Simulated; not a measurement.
# SiGeW3: what a guessed cell relaxes into, part 4 of 4

The task: take a trial cell of SiGeW3 to zero force and stress.

DFT PBE, scalar-relativistic, plane waves, PAW. The steps go on from the part before.

### Step 6. Changing settings: ecutwfc 200 eV, hubbard.sites [{species: W, l: d, u_eff: 1.0}], hubbard.double_counting fll

The input, input.yaml:

```yaml
crystal:
  lattice:
    - [3.6482875827, 0.0, 0.0]
    - [0.0, 3.6482875827, 0.0]
    - [0.0, 0.0, 6.9009713847]
  atoms:
    - { symbol: Si, position: [0.0, 0.0, 0.5151816363] }
    - { symbol: Ge, position: [0.5, 0.5, 0.1162085815] }
    - { symbol: W, position: [0.5, 0.0, 0.8230899248] }
    - { symbol: W, position: [0.0, 0.5, 0.8230899248] }
    - { symbol: W, position: [0.5, 0.5, 0.4888892524] }
basis:
  ecutwfc: "200 eV"
kpoints:
  mp_grid: { grid: [10, 10, 6] }
hamiltonian:
  xc: pbe
  hubbard: { sites: [{ species: W, l: d, u_eff: 1.0 }], double_counting: fll }
scf:
  occupations: { method: gaussian, width: 0.1 }
output:
  forces: true
  eigenvalues: true
  stress: true
```

On the command line:

```
$ dft run input.yaml --threads 1 --pin off --max-ram 2560MiB --backend cpu --events-out ev --progress --plain --runs-dir out
```

The log of the run:

```text
Warning: basis.ecutwfc = 200 eV is below the records' recommended 420 eV, and the density's cutoff is lower with it unless basis.ecutrho_ratio is high enough to keep the records' density cutoff: compare with a run at a higher cutoff
Warning: RAYON_NUM_THREADS=1 ignored (pool sized by the plan → 1); use --threads N
Si: projections on atomic orbitals take those of the free atom [Ne] 3s2 3p2, of charge +0.00 (hamiltonian.pseudopotentials.projection_atoms); the dataset's partial waves leave at most 6.1e-8 of an orbital's norm unspanned inside its sphere
Ge: projections on atomic orbitals take those of the free atom [Ar] 3d10 4s2 4p2, of charge +0.00 (hamiltonian.pseudopotentials.projection_atoms); the dataset's partial waves leave at most 1.2e-6 of an orbital's norm unspanned inside its sphere
W: projections on atomic orbitals take those of the free atom [Kr 4d10 4f14] 5s2 5p6 5d4 6s2, of charge +0.00 (hamiltonian.pseudopotentials.projection_atoms); the dataset's partial waves leave at most 6.5e-5 of an orbital's norm unspanned inside its sphere
Engine: dft, aarch64-unknown-linux-gnu
Pseudopotentials: kind: paw
Pseudopotential: Si, paw, valence charge 4, recommended cutoff 420 eV (normal), Si.paw
Pseudopotential: Ge, paw, valence charge 14, recommended cutoff 420 eV (normal), Ge.paw
Pseudopotential: W, paw, valence charge 14, recommended cutoff 420 eV (normal), W.paw
Functional definition: PBE
  parameter kappa = 0.804
  parameter beta = 0.06672455060314922
  exchange = pbe_x(kappa = kappa, mu = beta*pi^2/3)
  correlation = pbe_c(beta = beta)
Crystal: 5 atoms, lattice volume = 91.852 Å³
Basis set: ecut = 200 eV, 591 PW (Γ), exchange–correlation on 36×36×64 points (8 copies of the dense FFT grid, shifted against one another)
Bands: 36, of which v1, the nominal top of the filled ones, is band 30 counted from 1 (29 counted from 0)
Symmetry: 8 space group operations
Space group: P4mm (ITA 99), of the structure as read, at distance tolerance 4.5e-5 Å
k-points: 84 of 600 (time reversal used)
Non-local potential: Si, projectors of the file, l = 0: 2, l = 1: 2, l = 2: 2
Non-local potential: Ge, projectors of the file, l = 0: 2, l = 1: 2, l = 2: 3, l = 3: 1
Non-local potential: W, projectors of the file, l = 0: 3, l = 1: 2, l = 2: 2, l = 3: 1
PAW form: soft (Blöchl's): semilocal exchange-correlation on the pseudo side does not see the compensation charge
PAW one-centre angular grid: Si, 110 points (default); XC on 64 Gauss nodes
PAW one-centre angular grid: Ge, 590 points (default); XC on 64 Gauss nodes
PAW one-centre angular grid: W, 590 points (default); XC on 64 Gauss nodes
Initial density: superposition of atomic densities (chi_scale 0.1, normalization cell, long waves of neutral atoms under a Hubbard term (reshape's long-wave potential 0.10 eV rms, cloud 2.82 Å wide))
Initial wavefunctions: pseudopotential atomic-orbital guess
Functional: x = pbe(κ = 0.804, μ = 0.2195149727645171), c = pbe(β = 0.06672455060314922)
SCF iter   1: F=—  HF=-36062.820432 eV  |F-HF|=—  |Δ(HF+E_count)|=         —  Δρ=7.89e-2  dr2=5.99e0  ethr=3.10e-3  ⟨swp⟩=5.5  Hψ=12232  notcnv=0
preconditioner: auto → LDOS  [metal: Δε(μ)=0.020 eV  Ē_g=5.868 eV  σ=0.100 eV  W_gap=0.11  n_scr=28 (ndim 8)  ℏωp=19.8 eV  f_vac=0.017  D(μ)=4.00/eV (n_scr^D=38)  β→1.0]
SCF iter   2: F=—  HF=-36059.806054 eV  |F-HF|=—  |Δ(HF+E_count)|=    3.01e0  Δρ=3.38e-2  dr2=1.17e0  ethr=3.10e-3  ⟨swp⟩=3.0  Hψ=7722  notcnv=0  defer=101
SCF iter   3: F=—  HF=-36059.346547 eV  |F-HF|=—  |Δ(HF+E_count)|=   4.60e-1  Δρ=1.19e-2  dr2=1.19e-1  ethr=1.95e-3  ⟨swp⟩=2.0  Hψ=4838  notcnv=0  defer=101
SCF iter   4: F=—  HF=-36059.299385 eV  |F-HF|=—  |Δ(HF+E_count)|=   4.72e-2  Δρ=4.87e-3  dr2=1.60e-2  ethr=1.98e-4  ⟨swp⟩=2.1  Hψ=4503  notcnv=0  defer=99
SCF iter   5: F=—  HF=-36059.297155 eV  |F-HF|=—  |Δ(HF+E_count)|=   2.23e-3  Δρ=1.74e-3  dr2=1.91e-3  ethr=2.67e-5  ⟨swp⟩=2.6  Hψ=5311  notcnv=0  defer=98
SCF iter   6: F=—  HF=-36059.296776 eV  |F-HF|=—  |Δ(HF+E_count)|=   3.79e-4  Δρ=4.96e-4  dr2=1.47e-4  ethr=3.19e-6  ⟨swp⟩=2.9  Hψ=5362  notcnv=0  defer=98
SCF iter   7: F=—  HF=-36059.296758 eV  |F-HF|=—  |Δ(HF+E_count)|=   1.82e-5  Δρ=1.51e-4  dr2=2.40e-5  ethr=2.45e-7  ⟨swp⟩=2.0  Hψ=5434  notcnv=0  defer=98
SCF iter   8: F=—  HF=-36059.296755 eV  |F-HF|=—  |Δ(HF+E_count)|=   2.10e-6  Δρ=6.77e-5  dr2=2.93e-6  ethr=3.99e-8  ⟨swp⟩=2.4  Hψ=4190  notcnv=0  defer=98
SCF iter   9: F=—  HF=-36059.296755 eV  |F-HF|=—  |Δ(HF+E_count)|=   4.87e-7  Δρ=2.62e-5  dr2=5.92e-7  ethr=4.88e-9  ⟨swp⟩=2.6  Hψ=5172  notcnv=0  defer=98
SCF iter  10: F=—  HF=-36059.296755 eV  |F-HF|=—  |Δ(HF+E_count)|=   1.56e-7  Δρ=9.83e-6  dr2=1.34e-7  ethr=9.87e-10  ⟨swp⟩=2.0  Hψ=5039  notcnv=0  defer=98
SCF iter  11: F=-36059.296755 eV  HF=-36059.296755 eV  |F-HF|=6.42e-9  |Δ(HF+E_count)|=   2.59e-8  Δρ=3.14e-6  dr2=1.03e-8  ethr=1.67e-10  ⟨swp⟩=10.2  Hψ=11265  notcnv=0
SCF 1 converged in 11 iterations: F = -36059.296755 eV  dr2 = 1.03e-8
SCF converged after 11 iterations
Free energy (F): -36059.296755 eV
Harris-Foulkes:  -36059.296755 eV  (|F-HF|=6.42e-9)
Internal energy: -36059.274057 eV  (E = F + TS)
E sigma→0 (E₀):  -36059.285406 eV
Entropy (-TS):   -0.022698 eV (-4.540 meV/atom)
Fermi energy:    14.890821 eV
--- Per-component energies (eV) ---
  E_band       = -631.047121
  E_kinetic    = 1509.524039
  E_local      = -5700.589301  (includes V_loc(G=0)·N_el)
  E_nonlocal   = 474.860956
  E_hartree    = 2340.713189
  E_xc         = -929.037730
  E_vxc        = -826.376951  (∫ρ·V_xc dr)
  E_hubbard    = 3.646484  (on-site DFT+U / exact-exchange correction)
  E_vhub       = -0.359499  (the Hubbard potential's part of the band-sum identity)
  E_paw        = -28248.787639  (= ΣΔE_a)
  E_vpaw       = -769.523390  (= ΣTr[D̂ρ^β])
  E_aug_tail   = -0.009071  (compensation charges beyond the density's cutoff)
  E_ewald      = -5509.594983
  E_smearing   = -0.022698  (= −TS)
  E_closure    = -0.000000  (closes the sum)
  Σ components = -36059.296755   (vs F -36059.296755, Δ=0.00e0)
--- Forces (eV/Å), atoms counted from 1 ---
  atom   1  Si    -0.00000000    -0.00000000    -0.09449877
  atom   2  Ge    -0.00000000     0.00000000    -0.29224275
  atom   3  W      0.00000000     0.00000000     0.57094925
  atom   4  W      0.00000000     0.00000000     0.57094925
  atom   5  W     -0.00000000    -0.00000000    -0.75519133
  max |Σ_I F_I| component: 3.44e-5 eV/Å
--- Stress (GPa, compression-positive) ---
       -2.797139      -0.000000       0.000000
       -0.000000      -2.797139      -0.000000
        0.000000      -0.000000      -0.060375
  P = ⅓ Tr σ = -1.8849 GPa (-18.849 kbar)
--- Band table (eV; the first three rows and the last of 84) ---
  k-point 0: bands = ["-60.4504", "-60.2327", "-60.0065", "-24.3824", "-24.3824", "-24.0579", "-24.0132", "-24.0132", "-23.6281", "-23.4507", "-22.9631", "-22.9631", "-13.0795", "-12.9305", "-12.9305", "-12.8370", "-12.7868", "3.8124", "5.8962", "8.2843", "9.4909", "10.6092", "11.2702", "11.2702", "11.5752", "12.3018", "13.1280", "14.2471", "15.1767", "15.1767", "15.6816", "15.6816", "16.7251", "17.8807", "17.8807", "17.8844"]
  k-point 1: bands = ["-60.4494", "-60.2334", "-60.0035", "-24.3307", "-24.3307", "-24.0196", "-23.9811", "-23.9811", "-23.6657", "-23.3951", "-22.9758", "-22.9758", "-13.0591", "-12.8672", "-12.8672", "-12.7748", "-12.7605", "3.8839", "5.7509", "8.3436", "9.3873", "10.5983", "11.3277", "11.3277", "11.5897", "12.5565", "13.1311", "14.2553", "15.0222", "15.0222", "15.7611", "15.7611", "16.6632", "17.8371", "17.8371", "17.9665"]
  k-point 2: bands = ["-60.4502", "-60.2304", "-60.0071", "-24.3509", "-24.3509", "-24.0035", "-23.9731", "-23.9731", "-23.6775", "-23.5747", "-22.9296", "-22.9296", "-13.0218", "-12.9632", "-12.8613", "-12.8613", "-12.7509", "4.0639", "5.4395", "8.4945", "9.1608", "10.6122", "11.3527", "11.3527", "11.6048", "12.8823", "13.2430", "14.2572", "14.7768", "14.7768", "15.8294", "15.8294", "16.4373", "17.8651", "17.8651", "18.1394"]
  k-point 83: bands = ["-60.4451", "-60.1202", "-60.1202", "-24.5856", "-24.5390", "-24.0556", "-24.0556", "-23.6833", "-23.5766", "-23.5766", "-22.7973", "-22.7951", "-12.8968", "-12.7544", "-12.7544", "-12.7360", "-12.7194", "6.1565", "6.8410", "9.6361", "9.6361", "11.5956", "11.8436", "11.8596", "11.8596", "12.3734", "12.5375", "12.5375", "14.4488", "14.8558", "14.8558", "15.5200", "16.0393", "16.1759", "16.1759", "18.3384"]
Occupation matrices written to <dir>
```

Run time: 15 s. Hardware: 1 thread of Arm Neoverse V2, shared host; peak memory 0.4 GiB.

```tsv
run	ending	energy change	pressure (GPa)	gap (eV)	force (eV/Å)	cycles	time
step 5	converged	0	0.0	0.00	0.01	-	98 s
variant	converged	+4.72 eV/atom (U changed: no physical gain or loss)	-1.9	0.00	0.76	11	15 s
```

Changing the cutoff and Hubbard U moves the energy by +4.72 eV/atom, and the pressure goes from 0.0 to -1.9 GPa and the largest force goes from 0.01 to 0.76 eV/Å. The U term adds an energy of its own, so the shift says nothing about which run is better. The log warns that the cutoff is under what these potentials recommend, so the shift holds truncation error.

### Step 7. What came out

The summary covers parts 1 to 4. Changes of volume or cell count from the first structure of part 1.

| quantity | value |
| --- | --- |
| symmetry at the end (tolerance 0.05 Å) | space group P4mm (No. 99) |
| conventional cell | a = 3.648 Å, b = 3.648 Å, c = 6.901 Å, α = 90.00°, β = 90.00°, γ = 90.00° |
| volume | 18.37 Å³/atom |
| energy over the elements | +0.48 eV/atom |
| gap on the mesh | none (metal) |

The space group P4mm (No. 99) is kept, and the volume per atom shrinks by 4.3 % from the first guess. The formation energy is positive, so the separate elements lie lower. No finished test with a distortion of lower symmetry is shown, so the end may be a saddle point. The runs treat W without spin-orbit coupling. Where forces pass 15 eV/Å atoms stand far too close, the PAW spheres overlap strongly and those numbers are rough.
